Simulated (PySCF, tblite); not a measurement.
**C₄H₇BrOSi: geometry, infrared bands and NMR shifts**

Aim: predict the infrared bands and NMR shifts of C₄H₇BrOSi (`CC[SiH2]C(Br)=C=O`).

The runs use tblite 0.8.0 and PySCF 2.14.0, with density-fitted response routines of our own; the level of theory stands in each step. All values are computed, except where a source is named. Atoms are numbered from 0 throughout.

### Step 1. The starting structure

14 atoms, charge 0, multiplicity 1; geometry from: force field or distance geometry start.

Bonds of the start (Å): C0–C1 1.49, C1–Si2 1.85, Si2–C3 1.84, C3–Br4 1.92, C3–C5 1.29, C5–O6 1.26, C0–H7 1.10, C0–H8 1.11, C0–H9 1.12, C1–H10 1.12, C1–H11 1.10, Si2–H12 1.47, Si2–H13 1.49.

### Step 2. Optimising the geometry with GFN2-xTB

The job: settings as JSON, then the geometry in Å.

```
{"job": {"kind": "relax", "xc": "GFN2-xTB", "basis": "xTB"}, "charge": 0, "multiplicity": 1}
C     -2.022000     0.640700     0.705900
C     -0.588100     0.635100     0.295500
Si     0.153600    -1.043000     0.026600
C      1.971400    -0.796600     0.190700
Br     3.138500    -2.247600     0.674800
C      2.460900     0.384200    -0.007200
O      2.945600     1.529700    -0.225900
H     -2.349100    -0.199300     1.327700
H     -2.186300     1.564300     1.303500
H     -2.626900     0.793200    -0.219200
H     -0.015600     1.135400     1.121600
H     -0.465600     1.222900    -0.630300
H     -0.103600    -1.572600    -1.322800
H     -0.313600    -2.047200     1.016900
```

Command:

```sh
$ OMP_NUM_THREADS=1 python probes_run.py task.json out
```

One launch serves the whole session: the jobs run in the order shown.

The log of the run:

```text
step      E/eV     max force
  0    -597.04061    7.207
  1    -596.81192   17.300
  2    -597.54859    3.351
  3    -597.61167    0.943
  4    -597.64303    0.893
  5    -597.65973    1.016
  6    -597.67725    0.216
  7    -597.68019    0.179
  8    -597.68753    0.393
  9    -597.69063    0.333
 10    -597.69348    0.127
 11    -597.69599    0.249
 12    -597.69949    0.409
 13    -597.70301    0.343
 14    -597.70620    0.173
 15    -597.70930    0.200
 16    -597.71338    0.452
 17    -597.71808    0.522
 18    -597.72209    0.325
 19    -597.72526    0.162
 20    -597.72857    0.296
 21    -597.73368    0.550
 22    -597.74114    0.631
 23    -597.74892    0.432
 24    -597.75487    0.206
 25    -597.75964    0.267
 26    -597.76438    0.420
 27    -597.76748    0.397
 28    -597.77133    0.210
 29    -597.77345    0.115
 30    -597.77633    0.286
 31    -597.77821    0.301
 32    -597.78097    0.177
 33    -597.78266    0.126
 34    -597.78435    0.146
 35    -597.78613    0.231
 36    -597.78810    0.236
 37    -597.78935    0.139
 38    -597.78992    0.067
 39    -597.79024    0.073
 40    -597.79058    0.103
 41    -597.79112    0.100
 42    -597.79153    0.055
 43    -597.79176    0.045
 44    -597.79198    0.065
 45    -597.79225    0.090
 46    -597.79257    0.079
 47    -597.79287    0.047
 48    -597.79313    0.043
 49    -597.79343    0.079
 50    -597.79383    0.098
 51    -597.79433    0.083
 52    -597.79484    0.071
 53    -597.79528    0.044
 54    -597.79562    0.067
 55    -597.79587    0.056
 56    -597.79607    0.040
 57    -597.79624    0.033
 58    -597.79642    0.047
 59    -597.79664    0.059
 60    -597.79694    0.055
 61    -597.79736    0.063
 62    -597.79788    0.062
 63    -597.79837    0.077
 64    -597.79882    0.083
 65    -597.79927    0.063
 66    -597.79980    0.073
 67    -597.80054    0.105
 68    -597.80143    0.134
 69    -597.80222    0.117
 70    -597.80269    0.062
 71    -597.80300    0.050
 72    -597.80323    0.041
 73    -597.80347    0.034
 74    -597.80370    0.038
 75    -597.80388    0.040
 76    -597.80405    0.029
 77    -597.80416    0.024
 78    -597.80424    0.032
 79    -597.80433    0.045
 80    -597.80444    0.045
 81    -597.80453    0.027
 82    -597.80457    0.013
 83    -597.80459    0.013
 84    -597.80461    0.019
 85    -597.80463    0.018
 86    -597.80465    0.010
 87    -597.80466    0.007
```

Hardware: 1 thread of Arm Neoverse V1, shared host.

The steps of the relaxation: (not every step is listed) (the energy doesn't fall at every step)

```
step  energy from step 0 (eV)  largest force (eV/Å)
   0                   0.0000                7.2068
   1                   0.2287               17.3005
   2                  -0.5080                3.3515
   3                  -0.5711                0.9432
   4                  -0.6024                0.8926
   5                  -0.6191                1.0157
   6                  -0.6366                0.2156
   7                  -0.6396                0.1793
   8                  -0.6469                0.3929
  15                  -0.6687                0.2002
  22                  -0.7005                0.6310
  29                  -0.7328                0.1152
  36                  -0.7475                0.2365
  43                  -0.7511                0.0455
  50                  -0.7532                0.0985
  57                  -0.7556                0.0327
  64                  -0.7582                0.0833
  71                  -0.7624                0.0500
  78                  -0.7636                0.0321
  82                  -0.7640                0.0132
  83                  -0.7640                0.0127
  84                  -0.7640                0.0194
  85                  -0.7640                0.0178
  86                  -0.7640                0.0102
  87                  -0.7640                0.0067
```

Close pairs (by a distance rule), those that changed most:

| bond | before (Å) | after (Å) | change (Å) |
| --- | --- | --- | --- |
| C5–O6 | 1.263 | 1.163 | -0.100 |
| Si2–C3 | 1.842 | 1.895 | +0.054 |
| C1–Si2 | 1.854 | 1.895 | +0.041 |
| C0–C1 | 1.491 | 1.524 | +0.033 |
| C1–H10 | 1.123 | 1.092 | -0.031 |
| C0–H9 | 1.116 | 1.087 | -0.029 |
| C0–H8 | 1.112 | 1.088 | -0.024 |
| Si2–H13 | 1.486 | 1.467 | -0.019 |

The end geometry stands in the next job.

### Step 3. Vibrational analysis with GFN2-xTB

The job: settings as JSON, then the geometry in Å.

```
{"job": {"kind": "ir", "xc": "GFN2-xTB", "basis": "xTB"}, "charge": 0, "multiplicity": 1}
C     -2.105632     0.668046     0.564461
C     -0.587082     0.724897     0.447227
Si     0.172697    -0.994911     0.210887
C      2.047399    -0.782276     0.029375
Br     3.024690    -2.412354    -0.177470
C      2.657077     0.353784     0.031222
O      3.092832     1.432085     0.051281
H     -2.402779     0.053929     1.410974
H     -2.521081     1.664215     0.703632
H     -2.544368     0.239079    -0.332837
H     -0.179483     1.194039     1.344749
H     -0.317681     1.374513    -0.387854
H     -0.298346    -1.653442    -1.013134
H     -0.038921    -1.862077     1.375346
```

The log of the run:

```text
mode    cm-1     km/mol
  1      37.6      0.63
  2      54.0      0.60
  3      63.9      0.63
  4     104.4      1.62
  5     150.6      1.24
  6     160.9      0.15
  7     223.4      0.19
  8     263.3      0.64
  9     412.7     23.01
 10     418.3     25.03
 11     458.8     47.25
 12     525.4     27.92
 13     569.1     14.56
 14     700.0    126.64
 15     730.2    158.07
 16     734.4     55.35
 17     779.5    208.11
 18     826.7    205.34
 19     979.4      8.94
 20    1022.5      9.26
 21    1079.6     16.12
 22    1235.6      1.40
 23    1287.3      4.74
 24    1349.8      4.74
 25    1422.1      0.54
 26    1473.7      0.61
 27    1510.3      1.88
 28    1511.7      5.44
 29    2233.6    331.52
 30    2242.4    899.83
 31    2254.1    322.78
 32    2965.6     30.35
 33    2979.5     24.76
 34    3024.3     36.70
 35    3036.1     45.43
 36    3043.6     23.89
```

Which atoms move in the most intense modes:

| cm⁻¹ | km/mol | atoms |
| --- | --- | --- |
| 700 | 126.6 | H12 32 %, H13 32 %, C1 22 % |
| 730 | 158.1 | Si2 28 %, C1 21 %, H12 15 %, H13 14 % |
| 734 | 55.4 | H10 29 %, H11 27 %, C1 18 % |
| 780 | 208.1 | H12 46 %, H13 46 % |
| 827 | 205.3 | C3 71 %, Si2 16 % |
| 2234 | 331.5 | H12 62 %, H13 33 % |
| 2242 | 899.8 | H13 39 %, C5 31 %, H12 16 % |
| 2254 | 322.8 | C5 38 %, H13 25 %, H12 19 %, O6 11 % |

### Step 4. NMR shieldings: PBE0/pcSseg-1

The job, as its differences from that of step 3:

```diff
@@ -1,2 +1,2 @@
-{"job": {"kind": "ir", "xc": "GFN2-xTB", "basis": "xTB"}, "charge": 0, "multiplicity": 1}
+{"job": {"kind": "nmr", "xc": "PBE0", "basis": "pcSseg-1"}, "charge": 0, "multiplicity": 1}
 C     -2.105632     0.668046     0.564461
```

With the program's defaults for keys left out, this is: GIAO PBE0/pcSseg-1 NMR shielding, non-relativistic, gas phase.

The log of the run:

```text
coarse grid: 56952 points
cycle   1  E = -3094.3793629027  dE = -3.691e-01  |g| = 9.657e-01  |ddm| = 3.612e+00
cycle   2  E = -3094.0734040067  dE =  3.060e-01  |g| = 1.488e+00  |ddm| = 1.454e+00
cycle   3  E = -3094.4419146319  dE = -3.685e-01  |g| = 4.562e-01  |ddm| = 1.276e+00
cycle   4  E = -3094.4791379466  dE = -3.722e-02  |g| = 1.245e-01  |ddm| = 3.668e-01
cycle   5  E = -3094.4824180345  dE = -3.280e-03  |g| = 3.526e-02  |ddm| = 1.234e-01
cycle   6  E = -3094.4826991015  dE = -2.811e-04  |g| = 9.713e-03  |ddm| = 3.588e-02
cycle   7  E = -3094.4827221751  dE = -2.307e-05  |g| = 2.350e-03  |ddm| = 1.006e-02
cycle   8  E = -3094.4827234361  dE = -1.261e-06  |g| = 4.274e-04  |ddm| = 2.204e-03
final grid: 118648 points
cycle   9  E = -3094.4827417277  dE = -2.720e-08  |g| = 5.857e-04  |ddm| = 1.837e-03
cycle  10  E = -3094.4827415785  dE =  1.492e-07  |g| = 1.039e-03  |ddm| = 1.221e-03
cycle  11  E = -3094.4827417921  dE = -2.136e-07  |g| = 2.009e-04  |ddm| = 8.210e-04
cycle  12  E = -3094.4827418006  dE = -8.457e-09  |g| = 2.372e-05  |ddm| = 1.704e-04
cycle  13  E = -3094.4827418007  dE = -1.028e-10  |g| = 4.178e-06  |ddm| = 2.670e-05
converged SCF energy = -3094.4827418007

GIAO shielding tensors (ppm)
atom      isotropic    diamagn.    paramagn.     s11        s22        s33       span
  0 C      177.193     245.730     -68.536    170.458    171.812    189.309     18.851
  1 C      180.622     255.721     -75.099    175.606    175.711    190.549     14.943
  2 Si     381.188     880.583    -499.395    348.133    366.672    428.757     80.624
  3 C      166.400     260.651     -94.250    128.756    170.103    200.342     71.585
  4 Br    2324.878    3117.036    -792.158   1921.383   2085.937   2967.315   1045.931
  5 C       -3.170     261.706    -264.876   -102.410    -60.620    153.519    255.929
  6 O      -23.105     401.794    -424.898   -203.156     -0.652    134.493    337.649
  7 H       30.703      29.218       1.484     25.865     29.096     37.146     11.281
  8 H       30.182      28.366       1.817     24.863     27.533     38.151     13.287
  9 H       30.701      29.729       0.973     25.867     29.092     37.145     11.278
 10 H       30.774      33.462      -2.688     25.147     30.803     36.373     11.225
 11 H       30.811      34.506      -3.695     25.099     30.949     36.384     11.285
 12 H       27.063      29.457      -2.394     22.907     26.746     31.538      8.631
 13 H       27.076      29.274      -2.198     22.914     26.811     31.503      8.589
```

Wall time 53 s (1 thread of Arm Neoverse V1, shared host); peak memory 0.97 GiB.

The references, computed at this level on geometries of the same kind, shield at (ppm): ¹H TMS 31.72, ¹³C TMS 186.9, ²⁹Si TMS 349.2, ¹⁷O H2O 336.1, ⁷⁹Br HBr 2622. Their shielding less the atom's gives the shift. The references are single molecules in the gas phase, so shifts against H2O, NH3, PH3, H3PO4 or CFCl3 are not on the usual liquid scales and can be off by tens of ppm. Atoms listed in one row are averaged.

```
     atoms                          environment  σ (ppm)  δ (ppm)  δ scaled to CDCl3
        C5           central carbon of a ketene     -3.2    190.1              183.6
        C3          terminal carbon of a ketene    166.4     20.5                3.3
        C0                        methyl carbon    177.2      9.7                7.6
        C1                 sp3 CH2 bonded to Si    180.6      6.3                4.2
  H12, H13  hydrogen on a silicon bonded to 2 C    27.07     4.65                  –
H7, H8, H9          hydrogen on a methyl carbon    30.53     1.19               1.23
  H10, H11  hydrogen on an sp3 CH2 bonded to Si    30.79     0.92               0.98
       Si2           silicon bonded to 2 C, 2 H    381.2    -32.0                  –
       Br4                  bromine bonded to C     2325      297                  –
        O6                      carbonyl oxygen    -23.1    359.2                  –
```

The scaled column applies a straight-line fit of computed shieldings to shifts measured in CDCl3, with any fitted terms for Cl, Br or S neighbours (root-mean-square error 0.16 ppm for H, 1.9 ppm for C).

Charges from the same density, by scheme (e):

```
atoms  Mulliken    IAO  Hirshfeld  ESP fit
   C0     -0.29  -0.41      -0.11    -0.37
   C1     -0.60  -0.54      -0.15     0.04
  Si2      0.81   0.81       0.34     0.50
   C3     -0.64  -0.56      -0.17    -0.77
  Br4     -0.04   0.05       0.00     0.07
   C5      0.48   0.44       0.18     0.72
   O6     -0.27  -0.28      -0.14    -0.36
```

Mayer bond orders: C0–C1 1.06, C1–Si2 0.93, Si2–C3 0.72, C3–Br4 1.03, C3–C5 1.69, C5–O6 2.14.

### Step 5. Outcome

| quantity | value |
| --- | --- |
| strongest single infrared mode (GFN2-xTB) | 2242 cm⁻¹, 900 km/mol |
| zero-point energy (GFN2-xTB) | 59.8 kcal/mol |
| ¹³C shifts against TMS (PBE0/pcSseg-1) | 190.1, 20.5, 9.7, 6.3 ppm |
| ¹H shifts against TMS (PBE0/pcSseg-1, means over atoms taken as alike) | 4.65, 1.19, 0.92 ppm |
| ²⁹Si shifts against TMS (PBE0/pcSseg-1) | -32.0 ppm |
| ⁷⁹Br shifts against HBr (PBE0/pcSseg-1) | 297 ppm |
| ¹⁷O shifts against H2O (PBE0/pcSseg-1) | 359.2 ppm |

The optimisation took 87 steps and gained 0.764 eV; among the close pairs (by a distance rule), C5–O6 changed most, from 1.263 to 1.163 Å. All 36 modes are real, so the xTB geometry is a minimum. The strongest single mode, at 2242 cm⁻¹, is carried by H13, C5, H12. GFN2-xTB is a fitted tight-binding method: band positions and strengths are rough. Its intensities can rank the bands wrongly. C3 stands next to heavy halogen, whose spin-orbit shielding this run leaves out, so the computed shift lies too far downfield, most of all for carbon beside Br or I. At PBE0/pcSseg-1: The widest tensor belongs to Br4: span 1046 ppm, with a paramagnetic part of -792 ppm. Spin-orbit coupling is left out, which matters for shieldings and couplings at and beside the heavy atoms.
